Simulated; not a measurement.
# CuF2, rutile type: one geometry, two states

An SCF can end in more than one state. Here CuF2, rutile type, a borrowed structure type, volume estimated, is run from each state found earlier: which lies lowest, and what else changes?

Computed, not measured: unnamed code, DFT, r2SCAN, plane waves, PAW.

### Step 1. The cell

The structure is tetragonal, space group P4_2/mnm (No. 136). Conventional cell: a = 4.796 Å, b = 4.796 Å, c = 3.152 Å, α = 90.00°, β = 90.00°, γ = 90.00°. Cu (site symmetry mmm) has 6 F at 2.06 Å as nearest neighbours. Around F (site symmetry m2m) lie 3 Cu at 2.06 Å.

The coordinates stand in the input below.

The states: A, Cu1 up, Cu2 up (collinear spin); B, Cu1 up, Cu2 down (collinear spin). Each run reads its own saved solution as saved_state.

### Step 2. State A: the run

Contents of input.yaml:

```yaml
crystal:
  lattice:
    - [4.79569679, 0.0, 0.0]
    - [0.0, 4.79569679, 0.0]
    - [0.0, 0.0, 3.15245933]
  atoms:
    - { symbol: Cu, position: [0.0, 0.0, 0.0], spin: 1.0 }
    - { symbol: Cu, position: [0.5, 0.5, 0.5], spin: 1.0 }
    - { symbol: F, position: [0.304, 0.304, 0.0] }
    - { symbol: F, position: [0.696, 0.696, 0.0] }
    - { symbol: F, position: [0.804, 0.196, 0.5] }
    - { symbol: F, position: [0.196, 0.804, 0.5] }
kpoints:
  mp_grid: { grid: [5, 5, 7], shift: [0, 0, 0] }
  band_path:
    path:
      - [0.0, 0.0, 0.0]
      - [0.0, 0.5, 0.0]
      - [0.5, 0.5, 0.0]
      - [0.0, 0.0, 0.0]
      - [0.0, 0.0, 0.5]
      - [0.0, 0.5, 0.5]
      - [0.5, 0.5, 0.5]
      - [0.0, 0.0, 0.5]
      - [0.0, 0.5, 0.0]
      - [0.0, 0.5, 0.5]
      - [0.5, 0.5, 0.0]
    npoints: 6
magnetization:
  spin_polarized: true
scf:
  occupations: { method: fermi_dirac }
  lower_state_search: "off"
  max_iter: 200
hamiltonian:
  pseudopotentials: { kind: paw }
  xc: r2scan
basis:
  ecutwfc: 500
  fft_grid_basis: typed
output:
  forces: true
  stress: true
  eigenvalues: true
  bader: true
  populations: true
  elf: true
  write_potential: true
  volumetric_format: npy
  dos:
    e_range: [-12, 8]
    de: 0.05
    projected: { site_lists: { Cu: [Cu], F: [F] } }
checkpoint:
  read: saved_state
```

### Step 4. State B: the run

input.yaml: that of step 2 with these lines changed.

```diff
@@ -7,3 +7,3 @@
     - { symbol: Cu, position: [0.0, 0.0, 0.0], spin: 1.0 }
-    - { symbol: Cu, position: [0.5, 0.5, 0.5], spin: 1.0 }
+    - { symbol: Cu, position: [0.5, 0.5, 0.5], spin: -1.0 }
     - { symbol: F, position: [0.304, 0.304, 0.0] }
@@ -14,16 +14,2 @@
   mp_grid: { grid: [5, 5, 7], shift: [0, 0, 0] }
-  band_path:
-    path:
-      - [0.0, 0.0, 0.0]
-      - [0.0, 0.5, 0.0]
-      - [0.5, 0.5, 0.0]
-      - [0.0, 0.0, 0.0]
-      - [0.0, 0.0, 0.5]
-      - [0.0, 0.5, 0.5]
-      - [0.5, 0.5, 0.5]
-      - [0.0, 0.0, 0.5]
-      - [0.0, 0.5, 0.0]
-      - [0.0, 0.5, 0.5]
-      - [0.5, 0.5, 0.0]
-    npoints: 6
 magnetization:
```

(Steps that only read results are left out.)

Before running it: what results should come out? Wanted: for each run, free energy; largest site moment; size of the net moment; gap; pressure; largest force.

As calculated:

```
state  free energy (meV/atom)  largest site moment (μB)  size of the net moment (μB/cell)    gap (eV)  pressure (GPa)  largest force (eV/Å)  SCF cycles
    A                     0.0                      0.77                              2.00  half-metal            -8.0                  0.18          12
    B                    28.4                      0.74                              0.00       metal            -7.7                  0.70          22
```

**Reading.** State A lies lowest, 28.4 meV per atom under state B. They differ in kind: A is a half-metal, B is a metal. Every run converged, so convergence alone does not show that a state is the lowest.

Caveats: a 3d oxide or halide that comes out metallic without a U or exact exchange, which may be an insulator in nature.

Time and hardware: of two timed runs behind this (inputs of 6 atoms), the shorter took 55 s of wall time and the longer 66 s, on one thread (processor not recorded). The program was a development build.
